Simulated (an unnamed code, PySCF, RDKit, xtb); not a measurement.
**C6H4FNO: ranking a sample of isomers**

Which of a sample of isomers of C6H4FNO is the most stable in the gas at 298.15 K, and what are its properties? The sample is small against all isomers, and the most stable one of this formula need not be in it.

The funnel: GFN2-xTB relaxations, single points with a density functional, relaxations at B3LYP/def2-SVP, harmonic vibrations (at GFN2-xTB), and a last energy at a higher level. All values are calculated.

### 1 Possible bonding patterns

Isomers were taken from a list of plausible structures; this is a sample, not all of them. That gives 14 candidates.

| label | SMILES | spin |
| --- | --- | --- |
| c311 | N#CC#CC(=O)CCF | singlet |
| c326 | N#CC1=COC=C(F)C1 | singlet |
| c339 | C#Cc1c(F)noc1C | singlet |
| c424 | C#CCc1cnc(F)o1 | singlet |
| c577 | C#C[C@H](F)c1cnoc1 | singlet |
| c582 | N#CC#C[C@H](C=O)CF | singlet |
| c583 | C=C1OCC(C#N)=C1F | singlet |
| c610 | Fc1cc2occc2[nH]1 | singlet |
| c722 | FCC#Cc1cnco1 | singlet |
| c799 | C#CCc1ocnc1F | singlet |
| c855 | C#C/C=N/C(F)=C/C=O | singlet |
| c878 | CC(=O)[C@@H]1C(F)=C1C#N | singlet |
| c931 | C#CCc1ncc(F)o1 | singlet |
| c969 | C=C(C#N)C(=O)/C=C/F | singlet |

Candidates are built by distance geometry, with a force field where one applies, in up to four conformers (letters a to d).

### 2 Search with GFN2-xTB

All 23 starts are relaxed the same way. One of them, c583a (taken from a list of plausible isomers, embedded by distance geometry and MMFF94), in full:

start.xyz reads:

```xyz
13
c583a
C      0.018165     2.111557    -0.360912
C     -0.013723     1.064541     0.435931
C     -0.215993    -1.042162     1.218409
C      0.071191    -0.070186     2.352615
C      0.230860    -0.567733     3.717197
C      0.201825     1.103300     1.879545
F      0.434909     2.232750     2.560544
N      0.286117    -0.916771     4.765484
O     -0.277395    -0.203907     0.018066
H     -0.146253     1.998912    -1.434893
H      0.221576     3.131230     0.000297
H     -1.196091    -1.520478     1.289972
H      0.573573    -1.775188     1.124788
```

On the command line:

```
$ xtb start.xyz --gfn 2 --opt
```

What it wrote, shortened:

```text
* xtb version 6.7.1
[...]
          :  # basis functions                  40          :
[...]
          :  # electrons                        46          :
[...]
          :  Hamiltonian                  GFN2-xTB          :
[...]
          :  net charge                          0          :
          :  unpaired electrons                  0          :
[...]
   *** convergence criteria satisfied after 12 iterations ***
[...]
   *** GEOMETRY OPTIMIZATION CONVERGED AFTER 9 ITERATIONS ***
[...]
   *** convergence criteria satisfied after 3 iterations ***
[...]
         ::                     SUMMARY                     ::
         :::::::::::::::::::::::::::::::::::::::::::::::::::::
         :: total energy             -26.524758554952 Eh    ::
         :: gradient norm              0.000558650980 Eh/a0 ::
         :: HOMO-LUMO gap              2.553999458950 eV    ::
         ::.................................................::
         :: SCC energy               -26.886972333421 Eh    ::
         :: -> isotropic ES            0.031479707442 Eh    ::
         :: -> anisotropic ES          0.003207216708 Eh    ::
         :: -> anisotropic XC          0.015636797229 Eh    ::
         :: -> dispersion             -0.009483391832 Eh    ::
         :: repulsion energy           0.362213778469 Eh    ::
         :: add. restraining           0.000000000000 Eh    ::
         :: total charge              -0.000000000000 e     ::
         :::::::::::::::::::::::::::::::::::::::::::::::::::::
[...]
        23        2.0000           -0.4043116             -11.0019 (HOMO)
        24                         -0.3104539              -8.4479 (LUMO)
[...]
          | TOTAL ENERGY              -26.524758554952 Eh   |
          | GRADIENT NORM               0.000558650980 Eh/α |
          | HOMO-LUMO GAP               2.553999458950 eV   |
           -------------------------------------------------
[...]
```

Hardware: 4 threads of Arm Neoverse V2, shared host.

### 3 The minima found

23 of the 23 relaxations converged. 23 distinct structures remain, the lowest 22 here:

| label | start | SMILES after | spin | energy (kcal/mol) |
| --- | --- | --- | --- | --- |
| c610a | drawn | Fc1cc2occc2[nH]1 | singlet | 0.0 |
| c722a | drawn | FCC#Cc1cnco1 | singlet | 36.7 |
| c326a | drawn | N#CC1=COC=C(F)C1 | singlet | 36.8 |
| c424a | drawn | C#CCc1cnc(F)o1 | singlet | 37.0 |
| c931a | drawn | C#CCc1ncc(F)o1 | singlet | 38.6 |
| c799a | drawn | C#CCc1ocnc1F | singlet | 39.2 |
| c583a | drawn | C=C1OCC(C#N)=C1F | singlet | 43.0 |
| c339a | drawn | C#Cc1c(F)noc1C | singlet | 59.6 |
| c969a | drawn | C=C(C#N)C(=O)/C=C/F | singlet | 64.8 |
| c969c | drawn | C=C(C#N)C(=O)/C=C/F | singlet | 67.1 |
| c969b | drawn | C=C(C#N)C(=O)/C=C/F | singlet | 67.6 |
| c577a | drawn | C#C[C@H](F)c1cnoc1 | singlet | 71.7 |
| c311b | drawn | N#CC#CC(=O)CCF | singlet | 72.2 |
| c311a | drawn | N#CC#CC(=O)CCF | singlet | 72.9 |
| c311c | drawn | N#CC#CC(=O)CCF | singlet | 73.5 |
| c582b | drawn | N#CC#C[C@H](C=O)CF | singlet | 77.2 |
| c582a | drawn | N#CC#C[C@H](C=O)CF | singlet | 78.0 |
| c855a | drawn | C#C/C=N/C(F)=C/C=O | singlet | 78.5 |
| c582d | drawn | N#CC#C[C@H](C=O)CF | singlet | 79.1 |
| c582c | drawn | N#CC#C[C@H](C=O)CF | singlet | 79.3 |
| c855b | drawn | C#C/C=N/C(F)=C/C=O | singlet | 81.0 |
| c878a | drawn | CC(=O)[C@@H]1C(F)=C1C#N | singlet | 85.2 |

### 4 Single points on the low minima

A choice of the minima (the low ones first, few conformers of a pattern, up to a cap) and the lowest that fell apart get a single point at r2SCAN-D4/def2-SVP on the tight-binding geometry, and one at HF/STO-3G for comparison. The lowest singlets are also tried as triplets at the same geometry (label ending in t). The first, c610a:

input.yaml reads:

```yaml
crystal:
  periodic: [false, false, false]
  atoms:
    - {symbol: C, position_ang: [-0.733338, 2.155482, 1.778238]}
    - {symbol: C, position_ang: [-1.241943, 1.475538, 0.704679]}
    - {symbol: C, position_ang: [-0.485558, 0.283876, 0.678280]}
    - {symbol: C, position_ang: [0.626220, -1.554615, 0.575689]}
    - {symbol: C, position_ang: [1.158033, -0.906431, 1.652969]}
    - {symbol: C, position_ang: [0.432645, 0.304134, 1.728119]}
    - {symbol: F, position_ang: [-1.088446, 3.350835, 2.258507]}
    - {symbol: N, position_ang: [0.270255, 1.477657, 2.409332]}
    - {symbol: O, position_ang: [-0.367118, -0.854758, -0.027743]}
    - {symbol: H, position_ang: [-2.028072, 1.793064, 0.053894]}
    - {symbol: H, position_ang: [0.868583, -2.506304, 0.146914]}
    - {symbol: H, position_ang: [1.947682, -1.255752, 2.284891]}
    - {symbol: H, position_ang: [0.773327, 1.803145, 3.216761]}
basis:
  gaussian:
    orbitals: def2-SVP
hamiltonian:
  xc: {name: r2SCAN}
  dispersion: d4
scf:
  lower_state_search: "off"
```

On the command line:

```
$ dft run input.yaml --threads 4 --pin off --max-ram 7830MiB --events-out events.jsonl --progress --plain --runs-dir runs
```

What it wrote, shortened:

```text
Warning: RAYON_NUM_THREADS=4 ignored (pool sized by the plan → 4); use --threads N
Functional definition: r2SCAN
  name "r2SCAN"
[...]
1643 factors; their error is unknown
[...]
mean field -12523.48129468 eV, -460.2294488591 hartree, gradient 2.1e-6 eV, S^2 0.000000; 0 other end points of the search recorded, 0 dependent functions left out
reference -12523.48130343 eV, -460.2294491806 hartree; 32, 32 occupied and 114, 114 virtual orbitals, 1643 factors
Total energy: -12523.57599886 eV, -460.2329291733 hartree
Checks for a lower state left out: stability, starts, cluster_reference, orbital_swaps, neighbouring_geometries, increment
```

Wall time 2.3 s (4 threads of Arm Neoverse V2, shared host); peak memory 0.2 GiB.

Relative energies in kcal/mol, each column from its lowest structure that stays in one piece:

| label | SMILES | spin | GFN2-xTB | HF/STO-3G | r2SCAN-D4/def2-SVP |
| --- | --- | --- | --- | --- | --- |
| c610a | Fc1cc2occc2[nH]1 | singlet | 0.0 | 0.0 | 0.0 |
| c326a | N#CC1=COC=C(F)C1 | singlet | 36.8 | 8.0 | 16.0 |
| c722a | FCC#Cc1cnco1 | singlet | 36.7 | 36.4 | 34.1 |
| c424a | C#CCc1cnc(F)o1 | singlet | 37.0 | 33.8 | 36.2 |
| c610at | Fc1cc2occc2[nH]1 | triplet | – | – | 80.4 |
| c326at | N#CC1=COC=C(F)C1 | triplet | – | – | 90.0 |
| c722at | FCC#Cc1cnco1 | triplet | – | – | 109.8 |

### 5 Relaxing the best candidates

3 candidates are relaxed at B3LYP/def2-SVP (chosen among the lowest in one piece). The first, c610a:

Edit input.yaml of step 4 so:

```diff
@@ -17,8 +17,6 @@
 basis:
-  gaussian:
-    orbitals: def2-SVP
-hamiltonian:
-  xc: {name: r2SCAN}
-  dispersion: d4
-scf:
-  lower_state_search: "off"
+  gaussian: {orbitals: def2-SVP}
+total_charge: 0
+hamiltonian: {xc: {name: B3LYP}}
+scf: {lower_state_search: off}
+relax: {f_tol: 0.006}
```

On the command line:

```
$ dft run input.yaml --threads 4 --pin off --max-ram 7830MiB --events-out events.jsonl --progress --plain --runs-dir runs
```

What it wrote, shortened:

```text
Warning: RAYON_NUM_THREADS=4 ignored (pool sized by the plan → 4); use --threads N
[...]
Functional definition: B3LYP
  name "B3LYP"
[...]
1668 factors; integrals over basis functions are off by at most 3.0e-4 eV
[...]
mean field -12529.90232451 eV, -460.4654173530 hartree, gradient 4.9e-6 eV, S^2 0.000000; 0 other end points of the search recorded, 0 dependent functions left out
[...]
Atom 9 at    -2.052751     1.812906     0.039723 Å, force     0.000093    -0.000158    -0.000019 eV/Å
Atom 10 at     0.861496    -2.534480     0.118873 Å, force     0.000196    -0.000287    -0.000426 eV/Å
Atom 11 at     1.978320    -1.293419     2.291308 Å, force    -0.000133     0.000102     0.000498 eV/Å
Atom 12 at     0.765504     1.829502     3.226944 Å, force    -0.000304    -0.000444    -0.000678 eV/Å
Dipole moment:     0.321721    -0.023735     0.344991 e Å
Checks for a lower state left out: stability, starts, cluster_reference, orbital_swaps, neighbouring_geometries, increment
```

It took 14 s on 4 threads of Arm Neoverse V2, shared host; peak memory 0.4 GiB.

Energy change by step (eV): 0.0000, -0.0539, -0.0620, -0.0623, -0.0623, -0.0623.

After the run. Bond lengths: C1–C2 1.381 Å, C2–C3 1.426 Å, C4–C5 1.373 Å, C3–C6 1.385 Å, C5–C6 1.430 Å, C1–F7 1.327 Å, C1–N8 1.377 Å, C6–N8 1.383 Å, C3–O9 1.354 Å, C4–O9 1.372 Å, C2–H10 1.086 Å, C4–H11 1.086 Å, C5–H12 1.087 Å, N8–H13 1.011 Å. Some angles: C1–C2–C3 102.7°, C2–C1–F7 129.1°, C2–C1–N8 112.6°, F7–C1–N8 118.3°, C2–C3–C6 110.6°, C2–C3–O9 138.9°, C6–C3–O9 110.5°, C4–C5–C6 104.2°, C5–C4–O9 112.4°, C3–C6–C5 107.1°.

### 6 After refinement

| label | spin | r2SCAN-D4/def2-SVP (kcal/mol) | B3LYP/def2-SVP, relaxed (kcal/mol) | time |
| --- | --- | --- | --- | --- |
| c610a | singlet | 0.0 | 0.0 | 14 s |
| c326a | singlet | 16.0 | 10.0 | 14 s |
| c722a | singlet | 34.1 | 26.2 | 67 s |

c610a: Bond lengths: C1–C2 1.381 Å, C2–C3 1.426 Å, C4–C5 1.373 Å, C3–C6 1.385 Å, C5–C6 1.430 Å, C1–F7 1.327 Å, C1–N8 1.377 Å, C6–N8 1.383 Å, C3–O9 1.354 Å, C4–O9 1.372 Å, C2–H10 1.086 Å, C4–H11 1.086 Å, C5–H12 1.087 Å, N8–H13 1.011 Å. Some angles: C1–C2–C3 102.7°, C2–C1–F7 129.1°, C2–C1–N8 112.6°, F7–C1–N8 118.3°, C2–C3–C6 110.6°, C2–C3–O9 138.9°, C6–C3–O9 110.5°, C4–C5–C6 104.2°, C5–C4–O9 112.4°, C3–C6–C5 107.1°.

c326a: Bond lengths: C1–C2 1.428 Å, C2–C3 1.354 Å, C4–C5 1.335 Å, C2–C6 1.521 Å, C5–C6 1.495 Å, C5–F7 1.339 Å, C1–N8 1.163 Å, C3–O9 1.344 Å, C4–O9 1.378 Å, C3–H10 1.091 Å, C4–H11 1.089 Å, C6–H12 1.107 Å, C6–H13 1.107 Å. Some angles: C1–C2–C3 119.2°, C1–C2–C6 118.7°, C3–C2–C6 122.2°, C2–C1–N8 178.3°, C2–C3–O9 124.6°, C4–C5–C6 125.0°, C4–C5–F7 119.8°, C6–C5–F7 115.2°, C5–C4–O9 122.5°, C2–C6–C5 108.1°.

c722a: Bond lengths: C1–C2 1.458 Å, C2–C3 1.216 Å, C3–C4 1.409 Å, C4–C5 1.375 Å, C1–F7 1.382 Å, C5–N8 1.376 Å, C6–N8 1.297 Å, C4–O9 1.377 Å, C6–O9 1.345 Å, C1–H10 1.105 Å, C1–H11 1.105 Å, C5–H12 1.088 Å, C6–H13 1.089 Å. Some angles: C1–C2–C3 179.7°, C2–C1–F7 112.4°, C2–C3–C4 179.0°, C3–C4–C5 133.9°, C3–C4–O9 119.5°, C5–C4–O9 106.5°, C4–C5–N8 109.4°, C5–N8–C6 104.5°, N8–C6–O9 114.7°, C4–O9–C6 104.9°.

### 7 Vibrations and thermal terms

The lowest few in one piece go on as finalists. In this search the thermal terms come from GFN2-xTB at its own nearest minimum. The first, c610a:

start.xyz reads:

```xyz
13
c610a
C     -0.745052     2.175091     1.779800
C     -1.254015     1.484307     0.697363
C     -0.476059     0.289614     0.693330
C      0.637469    -1.573882     0.574290
C      1.174768    -0.924187     1.658410
C      0.439229     0.300420     1.732389
F     -1.098093     3.362085     2.256936
N      0.266579     1.490838     2.415129
O     -0.365126    -0.852924    -0.023964
H     -2.052751     1.812906     0.039723
H      0.861496    -2.534480     0.118873
H      1.978320    -1.293419     2.291308
H      0.765504     1.829502     3.226944
```

On the command line:

```
$ xtb start.xyz --gfn 2 --ohess tight
```

What it wrote, shortened:

```text
[...]
         ::                     SUMMARY                     ::
         :::::::::::::::::::::::::::::::::::::::::::::::::::::
         :: total energy             -26.593274420374 Eh    ::
         :: gradient norm              0.000205609819 Eh/a0 ::
         :: HOMO-LUMO gap              4.006703920607 eV    ::
         ::.................................................::
         :: SCC energy               -26.917024376838 Eh    ::
         :: -> isotropic ES            0.022045103867 Eh    ::
         :: -> anisotropic ES          0.002080052365 Eh    ::
         :: -> anisotropic XC          0.001105933536 Eh    ::
         :: -> dispersion             -0.010159170395 Eh    ::
         :: repulsion energy           0.323749956464 Eh    ::
         :: add. restraining           0.000000000000 Eh    ::
         :: total charge               0.000000000000 e     ::
         :::::::::::::::::::::::::::::::::::::::::::::::::::::
[...]
          | TOTAL ENERGY              -26.593274420374 Eh   |
          | TOTAL ENTHALPY            -26.496936345292 Eh   |
          | TOTAL FREE ENERGY         -26.535036551994 Eh   |
          | GRADIENT NORM               0.000205568822 Eh/α |
[...]
```

Hardware: 4 threads of Arm Neoverse V2, shared host.

### 8 Zero-point energy and free-energy terms

As xtb prints them, at 298.15 K, with its own treatment of low modes:

| label | SMILES | spin | lowest mode (cm⁻¹) | zero-point (kcal/mol) | G − E (kcal/mol) |
| --- | --- | --- | --- | --- | --- |
| c610a | Fc1cc2occc2[nH]1 | singlet | 162 | 55.8 | 36.5 |
| c326a | N#CC1=COC=C(F)C1 | singlet | 56 | 54.1 | 33.6 |
| c722a | FCC#Cc1cnco1 | singlet | 17 | 53.8 | 32.4 |

### 9 Last filter: a higher level

Each finalist gets a single point at CCSD(T)/def2-SVP + MP2/def2-TZVPP - MP2/def2-SVP.

c610a, CCSD(T)/def2-SVP:

input.yaml reads:

```yaml
crystal:
  periodic: [false, false, false]
  atoms:
    - symbol: C
      position_ang: [-0.745052, 2.175091, 1.779800]
    - symbol: C
      position_ang: [-1.254015, 1.484307, 0.697363]
    - symbol: C
      position_ang: [-0.476059, 0.289614, 0.693330]
    - symbol: C
      position_ang: [0.637469, -1.573882, 0.574290]
    - symbol: C
      position_ang: [1.174768, -0.924187, 1.658410]
    - symbol: C
      position_ang: [0.439229, 0.300420, 1.732389]
    - symbol: F
      position_ang: [-1.098093, 3.362085, 2.256936]
    - symbol: "N"
      position_ang: [0.266579, 1.490838, 2.415129]
    - symbol: O
      position_ang: [-0.365126, -0.852924, -0.023964]
    - symbol: H
      position_ang: [-2.052751, 1.812906, 0.039723]
    - symbol: H
      position_ang: [0.861496, -2.534480, 0.118873]
    - symbol: H
      position_ang: [1.978320, -1.293419, 2.291308]
    - symbol: H
      position_ang: [0.765504, 1.829502, 3.226944]
basis:
  gaussian: {orbitals: def2-SVP}
correlation: {method: ccsd_t, frozen_orbitals: {F: 1, "N": 1, H: 0, C: 1, O: 1}}
```

On the command line:

```
$ dft run input.yaml --threads 4 --pin off --max-ram 7830MiB --events-out events.jsonl --progress --plain --runs-dir runs
```

What it wrote, shortened:

```text
Warning: RAYON_NUM_THREADS=4 ignored (pool sized by the plan → 4); use --threads N
Functional definition: HF
  name "HF"
[...]
1487 factors; integrals over basis functions are off by at most 1.1e-3 eV
[...]
mean field -12459.17331257 eV, -457.8661741061 hartree, gradient 1.5e-6 eV, S^2 0.000000; 0 other end points of the search recorded, 0 dependent functions left out; unrestricted orbitals would lower it
9 core orbitals not correlated: weight in the atoms' cores, before any rotation towards them, 1.000 or more for the frozen orbitals, at most 0.000 for the correlated occupied ones
reference -12459.17331257 eV, -457.8661741061 hartree; 23, 23 occupied and 114, 114 virtual orbitals, 1487 factors
second order -35.38238057 eV of doubles, -0.00000000 eV of singles
cycle   1  -35.04307730 eV  change    3.4e-1 eV  update   1.4e-1
[...]
cycle  10  -36.16578702 eV  change   -4.8e-5 eV  update   2.2e-5
perturbative correction -1.41979020 eV, -0.0521763276 hartree
Total energy: -12496.75888980 eV, -459.2474185928 hartree
```

Wall time 45 s (4 threads of Arm Neoverse V2, shared host); peak memory 1.4 GiB.

### 10 c610a at MP2/def2-TZVPP

input.yaml reads:

```yaml
crystal:
  periodic: [false, false, false]
  atoms:
    - {symbol: C, position_ang: [-0.745052, 2.175091, 1.779800]}
    - {symbol: C, position_ang: [-1.254015, 1.484307, 0.697363]}
    - {symbol: C, position_ang: [-0.476059, 0.289614, 0.693330]}
    - {symbol: C, position_ang: [0.637469, -1.573882, 0.574290]}
    - {symbol: C, position_ang: [1.174768, -0.924187, 1.658410]}
    - {symbol: C, position_ang: [0.439229, 0.300420, 1.732389]}
    - {symbol: F, position_ang: [-1.098093, 3.362085, 2.256936]}
    - {symbol: N, position_ang: [0.266579, 1.490838, 2.415129]}
    - {symbol: O, position_ang: [-0.365126, -0.852924, -0.023964]}
    - {symbol: H, position_ang: [-2.052751, 1.812906, 0.039723]}
    - {symbol: H, position_ang: [0.861496, -2.534480, 0.118873]}
    - {symbol: H, position_ang: [1.978320, -1.293419, 2.291308]}
    - {symbol: H, position_ang: [0.765504, 1.829502, 3.226944]}
basis:
  gaussian:
    orbitals: def2-TZVPP
correlation:
  method: mp2
  frozen_orbitals: {F: 1, "N": 1, H: 0, C: 1, O: 1}
```

On the command line:

```
$ dft run input.yaml --threads 4 --pin off --max-ram 7830MiB --events-out events.jsonl --progress --plain --runs-dir runs
```

What it wrote, shortened:

```text
Warning: RAYON_NUM_THREADS=4 ignored (pool sized by the plan → 4); use --threads N
Functional definition: HF
  name "HF"
[...]
2114 factors; integrals over basis functions are off by at most 1.0e-3 eV
[...]
mean field -12473.54303010 eV, -458.3942514850 hartree, gradient 2.9e-6 eV, S^2 0.000000; 0 other end points of the search recorded, 0 dependent functions left out; unrestricted orbitals would lower it
9 core orbitals not correlated: weight in the atoms' cores, before any rotation towards them, 1.000 or more for the frozen orbitals, at most 0.000 for the correlated occupied ones
reference -12473.54303010 eV, -458.3942514850 hartree; 23, 23 occupied and 303, 303 virtual orbitals, 2114 factors
second order -43.96806680 eV of doubles, -0.00000000 eV of singles
Total energy: -12517.51109689 eV, -460.0100481371 hartree
```

Wall time 11 s (4 threads of Arm Neoverse V2, shared host); peak memory 1.2 GiB.

### 11 c326a at CCSD(T)/def2-SVP

input.yaml reads:

```yaml
crystal:
  periodic: [false, false, false]
  atoms:
    - symbol: C
      position_ang: [-0.709175, 2.681709, 1.569491]
    - symbol: C
      position_ang: [-0.345569, 1.326874, 1.301885]
    - symbol: C
      position_ang: [-0.753509, 0.749711, 0.147486]
    - symbol: C
      position_ang: [0.279544, -1.276746, 0.650844]
    - symbol: C
      position_ang: [0.731560, -0.803577, 1.815023]
    - symbol: C
      position_ang: [0.490093, 0.579537, 2.329298]
    - symbol: F
      position_ang: [1.460661, -1.591089, 2.616052]
    - symbol: "N"
      position_ang: [-0.987855, 3.782690, 1.817839]
    - symbol: O
      position_ang: [-0.475124, -0.514167, -0.214600]
    - symbol: H
      position_ang: [-1.353480, 1.270606, -0.600401]
    - symbol: H
      position_ang: [0.461522, -2.286290, 0.286151]
    - symbol: H
      position_ang: [1.453797, 1.091732, 2.512502]
    - symbol: H
      position_ang: [-0.021644, 0.537693, 3.309653]
basis:
  gaussian:
    orbitals: def2-SVP
magnetization:
  spin_polarized: false
  initial_magnetization: 0
correlation:
  method: ccsd_t
  frozen_orbitals: {F: 1, "N": 1, H: 0, C: 1, O: 1}
```

On the command line:

```
$ dft run input.yaml --threads 4 --pin off --max-ram 7830MiB --events-out events.jsonl --progress --plain --runs-dir runs
```

What it wrote, shortened:

```text
Warning: RAYON_NUM_THREADS=4 ignored (pool sized by the plan → 4); use --threads N
Functional definition: HF
  name "HF"
[...]
1487 factors; integrals over basis functions are off by at most 1.2e-3 eV
[...]
mean field -12459.30216300 eV, -457.8709092720 hartree, gradient 1.1e-6 eV, S^2 0.000000; 0 other end points of the search recorded, 0 dependent functions left out; unrestricted orbitals would lower it
9 core orbitals not correlated: weight in the atoms' cores, before any rotation towards them, 1.000 or more for the frozen orbitals, at most 0.000 for the correlated occupied ones
reference -12459.30216300 eV, -457.8709092720 hartree; 23, 23 occupied and 114, 114 virtual orbitals, 1487 factors
second order -34.87538028 eV of doubles, -0.00000000 eV of singles
cycle   1  -34.73826565 eV  change    1.4e-1 eV  update   1.5e-1
[...]
cycle  10  -35.97877032 eV  change   -2.7e-5 eV  update   2.5e-5
perturbative correction -1.37175381 eV, -0.0504110226 hartree
Total energy: -12496.65268713 eV, -459.2435157167 hartree
```

Run time: 45 s. Hardware: 4 threads of Arm Neoverse V2, shared host; peak memory 1.4 GiB.

For c610a, c326a, c722a the log finds that unrestricted Hartree-Fock orbitals lie lower, a sign to watch the closed-shell reference there.

[end of part 1 of 2]
